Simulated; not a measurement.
# Nb: one candidate structure

Aim: relax Nb from this start, alpha-gallium type (Cmce, No. 64), and see where it ends.

Method: DFT r2SCAN, scalar-relativistic, plane waves, PAW.

## Step 1: Starting point

Symmetry: Cmce, No. 64, orthorhombic system. The conventional cell has a = 4.493 Å, b = 7.614 Å, c = 4.499 Å, α = 90.00°, β = 90.00°, γ = 90.00°. Around Nb (site symmetry m) lie 7 Nb at 2.43 to 2.78 Å.

Coordinates:

```
Nb
1.0
     2.24633   -3.80712    0.00000
     2.24633    3.80712    0.00000
     0.00000    0.00000    4.49864
Nb
4
Direct
  0.15250 0.84750 0.07850
  0.65250 0.34750 0.42150
  0.84750 0.15250 0.92150
  0.34750 0.65250 0.57850
```

## Step 2: A first look at the start

input.yaml reads:

```yaml
crystal:
  lattice:
    - [2.2463321283, -3.8071163798, 0.0]
    - [2.2463321283, 3.8071163798, 0.0]
    - [0.0, 0.0, 4.4986402659]
  atoms:
    - { symbol: Nb, position: [0.1525, 0.8475, 0.0785] }
    - { symbol: Nb, position: [0.6525, 0.3475, 0.4215] }
    - { symbol: Nb, position: [0.8475, 0.1525, 0.9215] }
    - { symbol: Nb, position: [0.3475, 0.6525, 0.5785] }
basis:
  ecutwfc: 500
kpoints:
  mp_grid: { grid: [6, 6, 4] }
hamiltonian:
  xc: r2scan
scf:
  occupations: { method: gaussian, width: 0.1 }
  lower_state_search: "off"
output:
  forces: true
  stress: true
  eigenvalues: true
```

Output (excerpt; [...] marks lines left out):

```text
Warning: RAYON_NUM_THREADS=1 ignored (pool sized by the plan → 1); use --threads N
[...]
Pseudopotentials: kind: paw
Pseudopotential: Nb, paw, valence charge 13, recommended cutoff 500 eV (meta_gga), Nb.paw
Functional definition: r2SCAN
[...]
Crystal: 4 atoms, lattice volume = 76.945 Å³
Basis set: ecut = 500 eV, 1965 PW (Γ), exchange–correlation on 144×144×144 points (64 copies of the dense FFT grid, shifted against one another)
Bands: 32, of which v1, the nominal top of the filled ones, is band 26 counted from 1 (25 counted from 0)
Symmetry: 8 space group operations
Space group: Cmce (ITA 64), of the structure as read, at distance tolerance 4.3e-5 Å
k-points: 39 of 144
[...]
SCF converged after 7 iterations
Free energy (F): -18249.065508 eV
[...]
E sigma→0 (E₀):  -18249.053852 eV
Entropy (-TS):   -0.023313 eV (-5.828 meV/atom)
Fermi energy:    16.509420 eV
[...]
--- Forces (eV/Å), atoms counted from 1 ---
  atom   1  Nb     0.00000000    -0.68307891    -0.16319021
  atom   2  Nb    -0.00000000    -0.68307891     0.16319021
  atom   3  Nb    -0.00000000     0.68307891     0.16319021
  atom   4  Nb     0.00000000     0.68307891    -0.16319021
[...]
--- Stress (GPa, compression-positive) ---
       15.700455      -0.000000      -0.000000
       -0.000000      24.805995      -0.000000
       -0.000000      -0.000000       4.791524
  P = ⅓ Tr σ = 15.0993 GPa (150.993 kbar)
--- Band table (eV; the first three rows and the last of 39) ---
[...]
```

It took 7.2 s on 1 thread of an x86-64 CPU, shared host; peak memory 0.64 GiB.

Read-out: pressure 15.1 GPa, largest force 0.70 eV/Å, gap on this mesh none (metal). With stress or forces this large, a rough relaxation on a coarse mesh goes ahead of the careful one.

## Step 3: Coarse relaxation

input.yaml, as its differences from that of step 2:

```diff
@@ -13,3 +13,3 @@
 kpoints:
-  mp_grid: { grid: [6, 6, 4] }
+  mp_grid: { grid: [4, 4, 4] }
 hamiltonian:
@@ -23 +23,6 @@
   eigenvalues: true
+relax:
+  adjacent_minimum: "off"
+  f_tol: 0.04
+  max_steps: 70
+  cell: { stress_tol: 0.4 }
```

Output:

```text
Warning: RAYON_NUM_THREADS=1 ignored (pool sized by the plan → 1); use --threads N
Engine: dft, x86_64-unknown-linux-gnu
[... 3 set-up lines as earlier in the session ...]
  parameter k0 = 0.174
  parameter k1 = 0.065
  parameter a1 = 4.9479
  exchange = r2scan_x(k0 = k0, k1 = k1, a1 = a1)
  correlation = r2scan_c
Crystal: 4 atoms, lattice volume = 76.945 Å³
Basis set: ecut = 500 eV, 1965 PW (Γ), exchange–correlation on 144×144×144 points (64 copies of the dense FFT grid, shifted against one another)
Bands: 32, of which v1, the nominal top of the filled ones, is band 26 counted from 1 (25 counted from 0)
[... 2 set-up lines as earlier in the session ...]
k-points: 21 of 64
Non-local potential: Nb, projectors of the file, l = 0: 3, l = 1: 2, l = 2: 2, l = 3: 1
PAW form: soft (Blöchl's): semilocal exchange-correlation on the pseudo side does not see the compensation charge
PAW frozen core: Nb, regenerated for the run's functional (the file was generated under x = pbe(κ = 0.804, μ = 0.2195149727645171), c = pbe(β = 0.06672455060314922))
PAW one-centre angular grid: Nb, 590 points (default); XC on 160 Gauss nodes
Initial density: superposition of atomic densities (neutral atoms: chi_scale 0, normalization atom), corrected by the library's trained network
Initial wavefunctions: pseudopotential atomic-orbital guess
Functional: x = r2scan, c = r2scan; τ floored in thin density (d = 2e-4 eV/Å³)
SCF iter   1: F=-18249.008189 eV  HF=-18248.995802 eV  |F-HF|=1.24e-2  |Δ(HF+E_count)|=         —  Δρ=8.95e-3  dr2=3.14e-2  dr2_τ=5.31e-2  ethr=1.77e-3  ⟨swp⟩=4.5  Hψ=2590  notcnv=0
preconditioner: auto → Kerker (q_TF=auto, 2.556 Å⁻¹)  [metal: Δε(μ)=0.073 eV  Ē_g=3.546 eV  σ=0.100 eV  W_gap=0.36  n_scr=20 (ndim 8)  ℏωp=18.9 eV  f_vac=0.000  D(μ)=5.96/eV (n_scr^D=70)]
SCF iter   2: F=-18249.017370 eV  HF=-18249.017153 eV  |F-HF|=2.17e-4  |Δ(HF+E_count)|=   2.14e-2  Δρ=5.10e-3  dr2=8.84e-3  dr2_τ=5.83e-4  ethr=6.03e-5  ⟨swp⟩=3.0  Hψ=1518  notcnv=0
SCF iter   3: F=-18249.019536 eV  HF=-18249.019257 eV  |F-HF|=2.80e-4  |Δ(HF+E_count)|=   2.10e-3  Δρ=7.49e-4  dr2=2.53e-4  dr2_τ=2.24e-5  ethr=1.70e-5  ⟨swp⟩=2.2  Hψ=1202  notcnv=0
SCF iter   4: F=-18249.019609 eV  HF=-18249.019563 eV  |F-HF|=4.66e-5  |Δ(HF+E_count)|=   3.06e-4  Δρ=2.50e-4  dr2=3.51e-5  dr2_τ=1.65e-6  ethr=4.87e-7  ⟨swp⟩=2.4  Hψ=1226  notcnv=0
SCF iter   5: F=-18249.019623 eV  HF=-18249.019620 eV  |F-HF|=2.69e-6  |Δ(HF+E_count)|=   5.77e-5  Δρ=5.07e-5  dr2=2.55e-6  dr2_τ=2.56e-7  ethr=6.74e-8  ⟨swp⟩=2.9  Hψ=1254  notcnv=0
SCF iter   6: F=-18249.019624 eV  HF=-18249.019624 eV  |F-HF|=3.48e-7  |Δ(HF+E_count)|=   3.48e-6  Δρ=2.20e-5  dr2=5.03e-7  dr2_τ=1.02e-8  ethr=4.91e-9  ⟨swp⟩=2.1  Hψ=924  notcnv=0
SCF iter   7: F=-18249.019624 eV  HF=-18249.019624 eV  |F-HF|=2.12e-8  |Δ(HF+E_count)|=   5.48e-7  Δρ=5.20e-6  dr2=2.45e-8  dr2_τ=1.21e-9  ethr=1.92e-10  ⟨swp⟩=8.0  Hψ=2923  notcnv=0
SCF 1 converged in 7 iterations: F = -18249.019624 eV  dr2 = 2.45e-8
relax step   1: F+E_penalty+E_count = -18249.01962424 eV  Δ(F+E_penalty+E_count) = +0.000e0 eV  max|allowed force component| = 5.807e-1 eV/Å  Δτ_max = 0.0000 Å  P = +14.947 GPa  Ω = 76.945 Å³  (7 SCF iters, dr2 threshold 1.00e-7 eV, accepted)
Crystal: 4 atoms, lattice volume = 83.920 Å³
Basis set: ecut = 500 eV, 2155 PW (Γ), exchange–correlation on 144×144×144 points (64 copies of the dense FFT grid, shifted against one another)
Initial density: handed on by an earlier stage of this run
Initial wavefunctions: those handed on with the density
iter 1 solved again at ethr=3.35e-5 eV; its pass at ethr=3.10e-3 eV (dr2=1.74e-2 eV) is discarded
SCF iter   1: F=-18249.541292 eV  HF=-18248.750676 eV  |F-HF|=7.91e-1  |Δ(HF+E_count)|=         —  Δρ=4.61e-3  dr2=1.86e-2  dr2_τ=5.99e-1  ethr=3.35e-5  ⟨swp⟩=2.7  Hψ=4093  notcnv=0
preconditioner: auto → Kerker (q_TF=auto, 2.519 Å⁻¹)  [metal: Δε(μ)=0.029 eV  Ē_g=3.205 eV  σ=0.100 eV  W_gap=0.16  n_scr=20 (ndim 8)  ℏωp=18.1 eV  f_vac=0.000  D(μ)=8.64/eV (n_scr^D=108)]
SCF iter   2: F=-18249.577969 eV  HF=-18249.580588 eV  |F-HF|=2.62e-3  |Δ(HF+E_count)|=   8.30e-1  Δρ=4.09e-3  dr2=1.32e-2  dr2_τ=1.13e-3  ethr=3.35e-5  ⟨swp⟩=2.0  Hψ=1428  notcnv=0
SCF iter   3: F=-18249.580771 eV  HF=-18249.580703 eV  |F-HF|=6.78e-5  |Δ(HF+E_count)|=   1.15e-4  Δρ=2.46e-3  dr2=4.59e-3  dr2_τ=2.36e-4  ethr=2.54e-5  ⟨swp⟩=1.2  Hψ=816  notcnv=0
SCF iter   4: F=-18249.581862 eV  HF=-18249.581671 eV  |F-HF|=1.92e-4  |Δ(HF+E_count)|=   9.67e-4  Δρ=7.28e-4  dr2=4.56e-4  dr2_τ=1.91e-5  ethr=8.83e-6  ⟨swp⟩=2.0  Hψ=983  notcnv=0
SCF iter   5: F=-18249.581977 eV  HF=-18249.581954 eV  |F-HF|=2.30e-5  |Δ(HF+E_count)|=   2.83e-4  Δρ=1.55e-4  dr2=2.00e-5  dr2_τ=1.29e-6  ethr=8.77e-7  ⟨swp⟩=3.0  Hψ=1328  notcnv=0
SCF iter   6: F=-18249.581981 eV  HF=-18249.581980 eV  |F-HF|=1.33e-6  |Δ(HF+E_count)|=   2.58e-5  Δρ=1.07e-4  dr2=1.01e-5  dr2_τ=4.85e-7  ethr=3.85e-8  ⟨swp⟩=2.0  Hψ=887  notcnv=0
SCF iter   7: F=-18249.581985 eV  HF=-18249.581985 eV  |F-HF|=1.64e-7  |Δ(HF+E_count)|=   5.13e-6  Δρ=5.04e-5  dr2=2.41e-6  dr2_τ=1.20e-7  ethr=1.95e-8  ⟨swp⟩=2.0  Hψ=873  notcnv=0
SCF iter   8: F=-18249.581986 eV  HF=-18249.581986 eV  |F-HF|=2.06e-8  |Δ(HF+E_count)|=   7.69e-7  Δρ=1.06e-5  dr2=1.20e-7  dr2_τ=5.28e-9  ethr=7.69e-10  ⟨swp⟩=3.7  Hψ=2747  notcnv=0
SCF 2 converged in 8 iterations: F = -18249.581986 eV  dr2 = 1.20e-7
relax step   2: F+E_penalty+E_count = -18249.58198581 eV  Δ(F+E_penalty+E_count) = -5.624e-1 eV  max|allowed force component| = 7.281e-1 eV/Å  Δτ_max = 0.0192 Å  P = +2.439 GPa  Ω = 83.920 Å³  energy of the carried Pulay correction = -2.965e-3 eV  (8 SCF iters, dr2 threshold 4.00e-7 eV, accepted)
Crystal: 4 atoms, lattice volume = 85.544 Å³
Basis set: ecut = 500 eV, 2183 PW (Γ), exchange–correlation on 144×144×144 points (64 copies of the dense FFT grid, shifted against one another)
iter 1 solved again at ethr=1.46e-4 eV; its pass at ethr=3.10e-3 eV (dr2=7.57e-2 eV) is discarded
SCF iter   1: F=-18249.857943 eV  HF=-18249.280619 eV  |F-HF|=5.77e-1  |Δ(HF+E_count)|=         —  Δρ=8.10e-3  dr2=7.62e-2  dr2_τ=1.12e0  ethr=1.46e-4  ⟨swp⟩=1.0  Hψ=4194  notcnv=0
preconditioner: auto → Kerker (q_TF=auto, 2.511 Å⁻¹)  [metal: Δε(μ)=0.034 eV  Ē_g=3.185 eV  σ=0.100 eV  W_gap=0.19  n_scr=20 (ndim 8)  ℏωp=18.0 eV  f_vac=0.000  D(μ)=8.91/eV (n_scr^D=124)]
SCF iter   2: F=-18249.926678 eV  HF=-18249.922244 eV  |F-HF|=4.43e-3  |Δ(HF+E_count)|=   6.42e-1  Δρ=5.68e-3  dr2=2.28e-2  dr2_τ=1.87e-3  ethr=1.46e-4  ⟨swp⟩=2.0  Hψ=1428  notcnv=0
SCF iter   3: F=-18249.931159 eV  HF=-18249.930293 eV  |F-HF|=8.66e-4  |Δ(HF+E_count)|=   8.05e-3  Δρ=2.15e-3  dr2=3.90e-3  dr2_τ=4.88e-4  ethr=4.38e-5  ⟨swp⟩=2.8  Hψ=1207  notcnv=0
SCF iter   4: F=-18249.932134 eV  HF=-18249.932044 eV  |F-HF|=9.08e-5  |Δ(HF+E_count)|=   1.75e-3  Δρ=4.11e-4  dr2=9.99e-5  dr2_τ=1.43e-5  ethr=7.50e-6  ⟨swp⟩=3.0  Hψ=1306  notcnv=0
SCF iter   5: F=-18249.932164 eV  HF=-18249.932150 eV  |F-HF|=1.41e-5  |Δ(HF+E_count)|=   1.07e-4  Δρ=1.28e-4  dr2=1.17e-5  dr2_τ=5.94e-7  ethr=1.92e-7  ⟨swp⟩=2.0  Hψ=912  notcnv=0
SCF iter   6: F=-18249.932168 eV  HF=-18249.932167 eV  |F-HF|=1.43e-6  |Δ(HF+E_count)|=   1.67e-5  Δρ=3.31e-5  dr2=9.98e-7  dr2_τ=5.14e-8  ethr=2.25e-8  ⟨swp⟩=2.1  Hψ=922  notcnv=0
SCF iter   7: F=-18249.932169 eV  HF=-18249.932169 eV  |F-HF|=2.66e-7  |Δ(HF+E_count)|=   1.70e-6  Δρ=1.27e-5  dr2=1.32e-7  dr2_τ=4.91e-9  ethr=7.69e-10  ⟨swp⟩=6.7  Hψ=2869  notcnv=0
SCF 3 converged in 7 iterations: F = -18249.932169 eV  dr2 = 1.32e-7
relax step   3: F+E_penalty+E_count = -18249.93216894 eV  Δ(F+E_penalty+E_count) = -3.502e-1 eV  max|allowed force component| = 3.217e-1 eV/Å  Δτ_max = 0.0555 Å  P = -0.770 GPa  Ω = 85.544 Å³  energy of the carried Pulay correction = -3.619e-3 eV  (7 SCF iters, dr2 threshold 4.00e-7 eV, accepted)
[... from here on, the SCF cycles and remarks between the steps are left out ...]
relax step   4: F+E_penalty+E_count = -18250.35200006 eV  Δ(F+E_penalty+E_count) = -4.198e-1 eV  max|allowed force component| = 4.949e-1 eV/Å  Δτ_max = 0.0547 Å  P = -0.782 GPa  Ω = 84.479 Å³  energy of the carried Pulay correction = -3.192e-3 eV  (7 SCF iters, dr2 threshold 4.00e-7 eV, accepted)
relax step   5: F+E_penalty+E_count = -18250.99397233 eV  Δ(F+E_penalty+E_count) = -6.420e-1 eV  max|allowed force component| = 1.052e0 eV/Å  Δτ_max = 0.0646 Å  P = -1.282 GPa  Ω = 82.476 Å³  energy of the carried Pulay correction = -2.373e-3 eV  (8 SCF iters, dr2 threshold 4.00e-7 eV, accepted)
relax step   6: F+E_penalty+E_count = -18251.84754430 eV  Δ(F+E_penalty+E_count) = -8.536e-1 eV  max|allowed force component| = 1.272e0 eV/Å  Δτ_max = 0.0556 Å  P = -1.886 GPa  Ω = 79.977 Å³  energy of the carried Pulay correction = -1.321e-3 eV  (8 SCF iters, dr2 threshold 4.00e-7 eV, accepted)
relax step   7: F+E_penalty+E_count = -18252.63380304 eV  Δ(F+E_penalty+E_count) = -7.863e-1 eV  max|allowed force component| = 5.940e-1 eV/Å  Δτ_max = 0.0539 Å  P = -1.119 GPa  Ω = 77.119 Å³  energy of the carried Pulay correction = -7.708e-5 eV  (7 SCF iters, dr2 threshold 4.00e-7 eV, accepted)
relax step   8: F+E_penalty+E_count = -18253.12332185 eV  Δ(F+E_penalty+E_count) = -4.895e-1 eV  max|allowed force component| = 2.617e-1 eV/Å  Δτ_max = 0.0618 Å  P = +2.317 GPa  Ω = 74.075 Å³  energy of the carried Pulay correction = +1.300e-3 eV  (7 SCF iters, dr2 threshold 4.00e-7 eV, accepted)
relax step   9: F+E_penalty+E_count = -18253.22002595 eV  Δ(F+E_penalty+E_count) = -9.670e-2 eV  max|allowed force component| = 2.784e-1 eV/Å  Δτ_max = 0.0460 Å  P = +1.562 GPa  Ω = 74.009 Å³  energy of the carried Pulay correction = +1.330e-3 eV  (7 SCF iters, dr2 threshold 4.00e-7 eV, accepted)
relax step  10: F+E_penalty+E_count = -18253.23910653 eV  Δ(F+E_penalty+E_count) = -1.908e-2 eV  max|allowed force component| = 8.273e-2 eV/Å  Δτ_max = 0.0343 Å  P = +0.041 GPa  Ω = 74.544 Å³  energy of the carried Pulay correction = +1.084e-3 eV  (6 SCF iters, dr2 threshold 4.00e-7 eV, accepted)
relax step  11: F+E_penalty+E_count = -18253.23992553 eV  Δ(F+E_penalty+E_count) = -8.190e-4 eV  max|allowed force component| = 6.460e-2 eV/Å  Δτ_max = 0.0098 Å  P = +0.118 GPa  Ω = 74.388 Å³  energy of the carried Pulay correction = +1.155e-3 eV  (6 SCF iters, dr2 threshold 4.00e-7 eV, accepted)
relax step  12: F+E_penalty+E_count = -18253.24060420 eV  Δ(F+E_penalty+E_count) = -6.787e-4 eV  max|allowed force component| = 1.408e-4 eV/Å  Δτ_max = 0.0031 Å  P = +0.025 GPa  Ω = 74.498 Å³  energy of the carried Pulay correction = +1.105e-3 eV  (5 SCF iters, dr2 threshold 4.00e-7 eV, accepted)
relax step  13: F+E_penalty+E_count = -18253.26104009 eV  Δ(F+E_penalty+E_count) = -2.044e-2 eV  max|allowed force component| = 9.411e-3 eV/Å  Δτ_max = 0.0000 Å  P = +0.355 GPa  Ω = 74.498 Å³  stress off target by 1.08e0 GPa  SCF on the basis re-selected at this cell (its energy is not comparable with the rows above)  (5 SCF iters)
relax step  14: F+E_penalty+E_count = -18253.26162629 eV  Δ(F+E_penalty+E_count) = -5.862e-4 eV  max|allowed force component| = 1.383e-2 eV/Å  Δτ_max = 0.0012 Å  P = -0.222 GPa  Ω = 74.777 Å³  energy of the carried Pulay correction = -1.547e-4 eV  (4 SCF iters, dr2 threshold 4.00e-7 eV, accepted)
iter 1 solved again at ethr=5.70e-8 eV; its pass at ethr=3.10e-3 eV (dr2=2.97e-5 eV) is discarded
SCF iter   1: F=-18253.261774 eV  HF=-18253.261773 eV  |F-HF|=5.11e-7  |Δ(HF+E_count)|=         —  Δρ=2.52e-5  dr2=1.63e-7  dr2_τ=2.32e-7  ethr=5.70e-8  ⟨swp⟩=3.4  Hψ=4455  notcnv=0
preconditioner: auto → Kerker (q_TF=auto, 2.568 Å⁻¹)  [metal: Δε(μ)=0.089 eV  Ē_g=3.818 eV  σ=0.100 eV  W_gap=0.42  n_scr=26 (ndim 8)  ℏωp=19.2 eV  f_vac=0.000  D(μ)=1.15/eV (n_scr^D=6)]
SCF iter   2: F=-18253.261774 eV  HF=-18253.261774 eV  |F-HF|=1.42e-7  |Δ(HF+E_count)|=   1.15e-6  Δρ=1.45e-5  dr2=7.22e-8  dr2_τ=1.66e-8  ethr=3.14e-10  ⟨swp⟩=2.0  Hψ=953  notcnv=0
SCF iter   3: F=-18253.261774 eV  HF=-18253.261774 eV  |F-HF|=3.54e-9  |Δ(HF+E_count)|=   1.49e-7  Δρ=2.32e-6  dr2=3.11e-9  dr2_τ=5.90e-10  ethr=1.39e-10  ⟨swp⟩=2.6  Hψ=1132  notcnv=0
SCF iter   4: F=-18253.261774 eV  HF=-18253.261774 eV  |F-HF|=8.37e-11  |Δ(HF+E_count)|=   4.12e-9  Δρ=4.74e-7  dr2=1.48e-10  dr2_τ=9.55e-11  ethr=4.92e-12  ⟨swp⟩=4.9  Hψ=2287  notcnv=0
SCF 15 converged in 4 iterations: F = -18253.261774 eV  dr2 = 1.48e-10
relax step  15: F+E_penalty+E_count = -18253.26177431 eV  Δ(F+E_penalty+E_count) = -1.480e-4 eV  max|allowed force component| = 1.385e-2 eV/Å  Δτ_max = 0.0000 Å  P = -0.221 GPa  Ω = 74.777 Å³  stress off target by 3.89e-1 GPa  SCF on the basis re-selected at this cell (its energy is not comparable with the rows above)  (4 SCF iters)
basis re-selected at this cell: Δ(F+E_penalty+E_count) = -1.480e-4 eV, ΔP = +0.001 GPa vs the last step (what re-selecting the basis moved, of the pressure what is left beyond the Pulay correction that the steps carried, after the strain that the cell walked since its last selection, with what the two solves' SCF thresholds leave and, on support functions, any second-order correction that the steps lacked; it is no measure of the basis error at this ecutwfc). This SCF's stress stands 3.89e-1 GPa from its target on what of the cell is left free (relax.cell.stress_tol is 4.00e-1 GPa) and its largest allowed force component is 1.38e-2 eV/Å (relax.f_tol is 4.00e-2 eV/Å): within both
SCF converged after 4 iterations
Free energy (F): -18253.261774 eV
Harris-Foulkes:  -18253.261774 eV  (|F-HF|=8.37e-11)
Internal energy: -18253.256035 eV  (E = F + TS)
E sigma→0 (E₀):  -18253.258905 eV
Entropy (-TS):   -0.005739 eV (-1.435 meV/atom)
Fermi energy:    17.401201 eV
--- Per-component energies (eV) ---
  E_band       = -354.147580
  E_kinetic    = 1576.957140
  E_local      = -2975.680343  (includes V_loc(G=0)·N_el)
  E_nonlocal   = 480.779161
  E_hartree    = 942.340284
  E_xc         = -678.066095
  E_vxc        = -946.315711  (∫ρ·V_xc dr)
  E_paw        = -12361.878952  (= ΣΔE_a)
  E_vpaw       = -434.308631  (= ΣTr[D̂ρ^β])
  E_aug_tail   = 0.000017  (compensation charges beyond the density's cutoff)
  E_vtau       = 59.740420  (kinetic-family band-sum trace: ∫τ·v_τ [+ j·A + Jᵃ·Aᵃ] dr)
  E_ewald      = -5236.937525
  E_core_change = -0.769723  (= ΣΔE_core)
  E_smearing   = -0.005739  (= −TS)
  E_closure    = -0.000000  (closes the sum)
  Σ components = -18253.261774   (vs F -18253.261774, Δ=0.00e0)
--- Forces (eV/Å), atoms counted from 1 ---
  atom   1  Nb     0.00000000     0.01384799     0.00042564
  atom   2  Nb     0.00000000     0.01384799    -0.00042564
  atom   3  Nb     0.00000000    -0.01384799    -0.00042564
  atom   4  Nb     0.00000000    -0.01384799     0.00042564
  max |Σ_I F_I| component: 1.73e-18 eV/Å
--- Stress (GPa, compression-positive) ---
       -0.389315      -0.000000       0.000000
       -0.000000      -0.293504      -0.000000
        0.000000      -0.000000       0.021149
  P = ⅓ Tr σ = -0.2206 GPa (-2.206 kbar)
--- Band table (eV; the first three rows and the last of 21) ---
  k-point 0: bands = ["-39.2369", "-38.9663", "-38.8467", "-38.8248", "-15.3738", "-15.1142", "-14.9547", "-14.6498", "-14.3911", "-14.2747", "-14.2521", "-14.0113", "-13.8192", "-13.7589", "-13.6892", "-13.6225", "10.9161", "13.2629", "13.7272", "14.3655", "14.7959", "15.4408", "15.7852", "15.8921", "15.9083", "16.5646", "17.9876", "18.4278", "19.3690", "19.7999", "20.3306", "20.4391"]
  k-point 1: bands = ["-39.1636", "-38.9348", "-38.8714", "-38.8500", "-15.2525", "-14.8968", "-14.8394", "-14.7657", "-14.5209", "-14.3822", "-14.3033", "-14.0871", "-14.0478", "-13.8692", "-13.8406", "-13.7320", "12.1974", "14.3404", "14.8389", "15.0471", "15.2009", "15.5823", "15.7065", "15.7406", "15.9133", "16.2165", "16.6780", "18.5406", "18.8495", "19.7944", "20.1090", "20.3556"]
  k-point 2: bands = ["-39.0041", "-39.0041", "-38.8783", "-38.8783", "-15.0377", "-15.0377", "-14.6045", "-14.6045", "-14.4015", "-14.4015", "-14.3692", "-14.3692", "-14.3131", "-14.3131", "-13.8470", "-13.8470", "14.3596", "14.3596", "14.7548", "14.7548", "15.6642", "15.6642", "16.0194", "16.0194", "16.5826", "16.5826", "17.8827", "17.8827", "19.2811", "19.2811", "19.3186", "19.3186"]
  k-point 20: bands = ["-38.9773", "-38.9773", "-38.9057", "-38.9057", "-14.9496", "-14.9496", "-14.6788", "-14.6788", "-14.4584", "-14.4584", "-14.3251", "-14.3251", "-14.2214", "-14.2214", "-13.9435", "-13.9435", "14.2818", "14.2818", "15.2140", "15.2140", "15.4387", "15.4387", "15.8108", "15.8108", "16.4255", "16.4255", "17.7045", "17.7045", "18.1684", "18.1684", "19.7451", "19.7451"]
--- Relaxed structure (13 steps of the walk, 13 accepted, 2 SCFs on fresh bases) ---
  F+E_penalty+E_count = -18253.26177431 eV   max|allowed force component| = 1.385e-2 eV/Å   (the final SCF, on the basis selected at the relaxed cell)
  cell:  # Å, volume = 74.7768 Å³
    - [2.3139205124743847, -5.008907702881558, 3.152794517432598e-17]
    - [2.3139205124743847, 5.008907702881558, 3.1527945174326006e-17]
    - [6.313976543159186e-17, 1.812945007005686e-32, 3.225858793126607]
  atoms:
    - { symbol: Nb, position: [0.1357394594445388, 0.8642605405554614, -9.180480992319804e-6] }
    - { symbol: Nb, position: [0.6357394594445387, 0.36426054055546125, 0.5000091804809923] }
    - { symbol: Nb, position: [0.8642605405554614, 0.1357394594445388, 1.0000091804809925] }
    - { symbol: Nb, position: [0.36426054055546125, 0.6357394594445387, 0.49999081951900776] }
```

It took 64 s on 1 thread of an x86-64 CPU, shared host; peak memory 0.64 GiB.

Step by step:

```
step  energy from step 1 (eV/cell)  largest force component (eV/Å)  pressure (GPa)  volume (Å³)
   1                        0.0000                          0.5807           14.95        76.95
   2                       -0.5624                          0.7281            2.44        83.92
   3                       -0.9125                          0.3217           -0.77        85.54
   4                       -1.3324                          0.4949           -0.78        84.48
   5                       -1.9743                          1.0521           -1.28        82.48
   6                       -2.8279                          1.2718           -1.89        79.98
   7                       -3.6142                          0.5940           -1.12        77.12
   8                       -4.1037                          0.2617            2.32        74.07
   9                       -4.2004                          0.2784            1.56        74.01
  10                       -4.2195                          0.0827            0.04        74.54
  11                       -4.2203                          0.0646            0.12        74.39
  12                       -4.2210                          0.0001            0.02        74.50
  13                       -4.2414                          0.0094            0.35        74.50
  14                       -4.2420                          0.0138           -0.22        74.78
  15                       -4.2422                          0.0138           -0.22        74.78
```

Step 1 is the start. Steps 13, 15 each repeat the geometry before them on a plane-wave basis chosen anew, so the energy can jump there without any move.

Lengths and angles in the start's conventional setting:

|  | before | after | change |
| --- | --- | --- | --- |
| a (Å) | 4.493 | 4.628 | +3.0 % |
| b (Å) | 7.614 | 10.018 | +31.6 % |
| c (Å) | 4.499 | 3.226 | -28.3 % |
| volume (Å³/atom) | 19.24 | 18.69 | -2.8 % |
| shortest distance (Å) | 2.427 | 2.720 | +12.0 % |
| space group (0.01 Å) | Cmce | Fmmm | changed |

[end of part 1 of 3]
